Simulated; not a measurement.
# Na+ + FK (KNaF+): an exchange reaction of three atoms

How does the energy of Na+ + FK (the system Na + FK), charge +1 change over two coordinates at once? A grid of runs gives the map.

Computed with an electronic-structure code. Level: RHF/def2-TZVPD.

## (1) Reference: KF by itself

File input.yaml:

```yaml
crystal:
  periodic: [false, false, false]
  atoms:
    - { symbol: F, position_ang: [0.0, 0.0, 0.0] }
    - { symbol: K, position_ang: [2.63, 0.0, 0.0] }
basis:
  gaussian: { orbitals: def2-TZVPD }
hamiltonian:
  xc: hf
output:
  forces: true
relax:
  f_tol: 0.003
  max_steps: 120
```

Started as:

```sh
dft run input.yaml --threads 1 --pin off --max-ram 2560MiB --backend cpu --events-out ev --progress --plain --runs-dir out
```

What it wrote (excerpt; [...] marks lines left out):

```text
Warning: RAYON_NUM_THREADS=1 ignored (pool sized by the plan → 1); use --threads N
[...]
Functional definition: HF
[...]
659 factors; their error is unknown
[...]
mean field -19011.57242665 eV, -698.6624001727 hartree, gradient 1.1e-5 eV, S^2 0.000000; 0 other end points of the search recorded, 0 dependent functions left out
[...]
reference -19011.57242665 eV, -698.6624001727 hartree; 14, 14 occupied and 62, 62 virtual orbitals, 659 factors
relax step   1: F+E_penalty+E_count = -19011.57242665 eV  Δ(F+E_penalty+E_count) = +0.000e0 eV  max|allowed force component| = 1.465e0 eV/Å  Δτ_max = 0.0000 Å  (30 SCF iters, accepted)
[...]
relax step   3: F+E_penalty+E_count = -19011.95536754 eV  Δ(F+E_penalty+E_count) = -2.792e-4 eV  max|allowed force component| = 3.674e-2 eV/Å  Δτ_max = 0.0070 Å  (29 SCF iters, accepted)
[...]
relax step   4: F+E_penalty+E_count = -19011.95545042 eV  Δ(F+E_penalty+E_count) = -8.288e-5 eV  max|allowed force component| = 2.554e-4 eV/Å  Δτ_max = 0.0022 Å  (28 SCF iters, accepted)
659 factors; their error is unknown
mean field -19011.95545042 eV, -698.6764760367 hartree, gradient 1.3e-5 eV, S^2 0.000000; 1 other end points of the search recorded, 0 dependent functions left out
[...]
reference -19011.95545042 eV, -698.6764760367 hartree; 14, 14 occupied and 62, 62 virtual orbitals, 659 factors
Total energy: -19011.95545042 eV, -698.6764760367 hartree
Atom 0 at     0.199793    -0.000000    -0.000000 Å, force    -0.000255    -0.000000    -0.000000 eV/Å
Atom 1 at     2.430207     0.000000     0.000000 Å, force     0.000255     0.000000     0.000000 eV/Å
Dipole moment:     1.923348    -0.000000     0.000000 e Å
```

Run time: 1.7 s. Hardware: 1 thread of Intel Xeon Platinum 8488C (Sapphire Rapids), shared host; peak memory 0.13 GiB.

Step by step:

| step | energy from step 1 (eV) | largest force component (eV/Å) |
| --- | --- | --- |
| 1 | 0.0000 | 1.4651 |
| 2 | -0.3827 | 0.0753 |
| 3 | -0.3829 | 0.0367 |
| 4 | -0.3830 | 0.0003 |

The bond:

| bond | before (Å) | after (Å) | change (Å) |
| --- | --- | --- | --- |
| F1–K2 | 2.630 | 2.230 | -0.400 |

## (2) Plan of the scan

- distance Na1–F2: 17 values from 1.808 to 3.808 Å
- distance F2–K3: 17 values from 2.104 to 4.104 Å

Nothing else is relaxed (the angle Na1–F2–K3 is fixed at 180 degrees). Energies count from Na with charge +1 far from the relaxed FK (each part in its own basis). Points are written as (first, second).

Below, 3 of the grid's runs; all are launched alike.

## (3) The run at (2.035 Å, 2.331 Å)

File input.yaml:

```yaml
crystal:
  periodic: [false, false, false]
  atoms:
    - { symbol: Na, position_ang: [-2.035, 0.0, 0.0] }
    - { symbol: F, position_ang: [0.0, 0.0, 0.0] }
    - { symbol: K, position_ang: [2.331, 0.0, 0.0] }
total_charge: 1
basis:
  gaussian: { orbitals: def2-TZVPD }
hamiltonian:
  xc: hf
output:
  forces: true
```

Started as:

```sh
dft run input.yaml --threads 1 --pin off --max-ram 2560MiB --backend cpu --events-out ev --progress --plain --runs-dir out
```

What it wrote (excerpt; [...] marks lines left out):

```text
Warning: RAYON_NUM_THREADS=1 ignored (pool sized by the plan → 1); use --threads N
[...]
Functional definition: HF
[...]
913 factors; integrals over basis functions are off by at most 7.6e-4 eV
[...]
mean field -23414.14923830 eV, -860.4541138270 hartree, gradient 1.5e-5 eV, S^2 0.000000; 0 other end points of the search recorded, 0 dependent functions left out
[...]
reference -23414.14923830 eV, -860.4541138270 hartree; 19, 19 occupied and 92, 92 virtual orbitals, 913 factors
Total energy: -23414.14923830 eV, -860.4541138270 hartree
Atom 0 at    -2.035000     0.000000     0.000000 Å, force     0.273824    -0.000000    -0.000000 eV/Å
Atom 1 at     0.000000     0.000000     0.000000 Å, force    -0.488122     0.000000     0.000000 eV/Å
Atom 2 at     2.331000     0.000000     0.000000 Å, force     0.214299     0.000000    -0.000000 eV/Å
Dipole moment:    -0.318571     0.000000    -0.000000 e Å
```

Wall time 1.3 s (1 thread of Intel Xeon Platinum 8488C (Sapphire Rapids), shared host); peak memory 0.19 GiB.

On the map this point reads −67.4 kcal/mol.

## (4) Point (2.491 Å, 2.434 Å)

File input.yaml:

```yaml
crystal:
  periodic: [false, false, false]
  atoms:
    - { symbol: Na, position_ang: [-2.491, 0.0, 0.0] }
    - { symbol: F, position_ang: [0.0, 0.0, 0.0] }
    - { symbol: K, position_ang: [2.434, 0.0, 0.0] }
total_charge: 1
basis:
  gaussian: { orbitals: def2-TZVPD }
hamiltonian:
  xc: hf
output:
  forces: true
```

Started as:

```sh
dft run input.yaml --threads 1 --pin off --max-ram 2560MiB --backend cpu --events-out ev --progress --plain --runs-dir out
```

What it wrote (excerpt; [...] marks lines left out):

```text
Warning: RAYON_NUM_THREADS=1 ignored (pool sized by the plan → 1); use --threads N
[...]
Functional definition: HF
[...]
913 factors; integrals over basis functions are off by at most 7.5e-4 eV
[...]
mean field -23413.67893155 eV, -860.4368303729 hartree, gradient 1.7e-5 eV, S^2 0.000000; 0 other end points of the search recorded, 0 dependent functions left out
[...]
reference -23413.67893155 eV, -860.4368303729 hartree; 19, 19 occupied and 92, 92 virtual orbitals, 913 factors
Total energy: -23413.67893155 eV, -860.4368303729 hartree
Atom 0 at    -2.491000     0.000000     0.000000 Å, force     1.278794     0.000000    -0.000000 eV/Å
Atom 1 at     0.000000     0.000000     0.000000 Å, force    -0.898405     0.000000     0.000000 eV/Å
Atom 2 at     2.434000     0.000000     0.000000 Å, force    -0.380389    -0.000000    -0.000000 eV/Å
Dipole moment:    -0.599496     0.000000     0.000000 e Å
```

Run time: 1.3 s. Hardware: 1 thread of Intel Xeon Platinum 8488C (Sapphire Rapids), shared host; peak memory 0.18 GiB.

That is −56.5 kcal/mol from the zero.

## (5) Grid point (2.620 Å, 3.943 Å)

File input.yaml:

```yaml
crystal:
  periodic: [false, false, false]
  atoms:
    - { symbol: Na, position_ang: [-2.62, 0.0, 0.0] }
    - { symbol: F, position_ang: [0.0, 0.0, 0.0] }
    - { symbol: K, position_ang: [3.943, 0.0, 0.0] }
total_charge: 1
basis:
  gaussian: { orbitals: def2-TZVPD }
hamiltonian:
  xc: hf
output:
  forces: true
```

Started as:

```sh
dft run input.yaml --threads 1 --pin off --max-ram 2560MiB --backend cpu --events-out ev --progress --plain --runs-dir out
```

What it wrote (excerpt; [...] marks lines left out):

```text
Warning: RAYON_NUM_THREADS=1 ignored (pool sized by the plan → 1); use --threads N
[...]
Functional definition: HF
[...]
911 factors; integrals over basis functions are off by at most 7.2e-4 eV
[...]
mean field -23412.32673313 eV, -860.3871379977 hartree, gradient 2.4e-5 eV, S^2 0.000000; 0 other end points of the search recorded, 0 dependent functions left out
[...]
reference -23412.32673313 eV, -860.3871379977 hartree; 19, 19 occupied and 92, 92 virtual orbitals, 911 factors
Total energy: -23412.32673313 eV, -860.3871379977 hartree
Atom 0 at    -2.620000     0.000000     0.000000 Å, force     1.526936    -0.000000     0.000000 eV/Å
Atom 1 at     0.000000     0.000000     0.000000 Å, force    -0.965046    -0.000000    -0.000000 eV/Å
Atom 2 at     3.943000     0.000000     0.000000 Å, force    -0.561891    -0.000000     0.000000 eV/Å
Dipole moment:     0.213446    -0.000000    -0.000000 e Å
```

It took 1.2 s on 1 thread of Intel Xeon Platinum 8488C (Sapphire Rapids), shared host; peak memory 0.18 GiB.

On the map this point reads −25.4 kcal/mol.

## (6) Energy over the grid

289 points were computed. Energies in kcal/mol, from Na with charge +1 far from the relaxed FK (each part in its own basis); the table lists every other line.

```csv
"distance F2–K3 (Å) ↓, distance Na1–F2 (Å) →",1.808,1.942,2.138,2.367,2.620,2.894,3.184,3.489,3.808
4.104,−39.6,−42.7,−40.0,−32.6,−23.4,−14.1,−5.7,1.7,8.0
3.785,−42.9,−46.2,−43.6,−36.5,−27.5,−18.5,−10.3,−3.2,2.9
3.480,−46.9,−50.3,−47.9,−41.0,−32.3,−23.6,−15.7,−8.8,−2.9
3.190,−51.4,−54.9,−52.8,−46.2,−37.8,−29.4,−21.7,−15.1,−9.5
2.916,−56.2,−59.9,−58.1,−51.7,−43.6,−35.5,−28.2,−21.9,−16.5
2.663,−60.6,−64.5,−62.9,−56.9,−49.1,−41.4,−34.3,−28.3,−23.2
2.434,−63.1,−67.2,−65.9,−60.2,−52.8,−45.3,−38.6,−32.9,−28.0
2.238,−61.7,−66.0,−65.0,−59.6,−52.6,−45.4,−39.0,−33.5,−28.9
2.104,−56.6,−61.2,−60.4,−55.3,−48.4,−41.6,−35.4,−30.1,−25.6
```

The largest force on an atom (eV/Å) at each point:

```csv
"distance F2–K3 (Å) ↓, distance Na1–F2 (Å) →",1.808,1.942,2.138,2.367,2.620,2.894,3.184,3.489,3.808
4.104,2.51,0.57,1.13,1.56,1.55,1.37,1.15,0.95,0.78
3.785,2.64,0.71,1.09,1.52,1.51,1.33,1.12,0.92,0.76
3.480,2.79,0.87,1.04,1.47,1.46,1.29,1.08,0.89,0.91
3.190,2.95,1.03,0.99,1.42,1.41,1.24,1.04,1.02,1.06
2.916,3.06,1.15,0.94,1.36,1.36,1.20,1.07,1.11,1.16
2.663,3.01,1.10,0.88,1.30,1.30,1.15,0.99,1.04,1.09
2.434,2.59,0.68,0.82,1.25,1.25,1.10,0.91,0.74,0.65
2.238,2.48,0.89,1.57,1.93,1.86,1.64,1.39,1.16,0.97
2.104,2.55,2.39,3.00,3.35,3.28,3.05,2.80,2.57,2.38
```

## (7) Summary of results

| quantity | value |
| --- | --- |
| lowest point | (2.035 Å, 2.331 Å), −67.4 kcal/mol |
| highest computed point | (3.808 Å, 4.104 Å), 75.4 kcal/mol above the lowest |
| largest force on an atom (eV/Å) | 0.31 at (2.035 Å, 2.434 Å) to 3.35 at (2.367 Å, 2.104 Å); 0.49 at the lowest point |
| time for the whole task | 6.3 min on 1 thread, shared host |

The lowest computed point is at (2.035 Å, 2.331 Å), −67.4 kcal/mol from Na with charge +1 far from the relaxed FK (each part in its own basis). No other kind of well shows on this grid. The highest computed point, (3.808 Å, 4.104 Å), lies 75.4 kcal/mol above the lowest. Round the minimum the two coordinates are nearly uncoupled. 
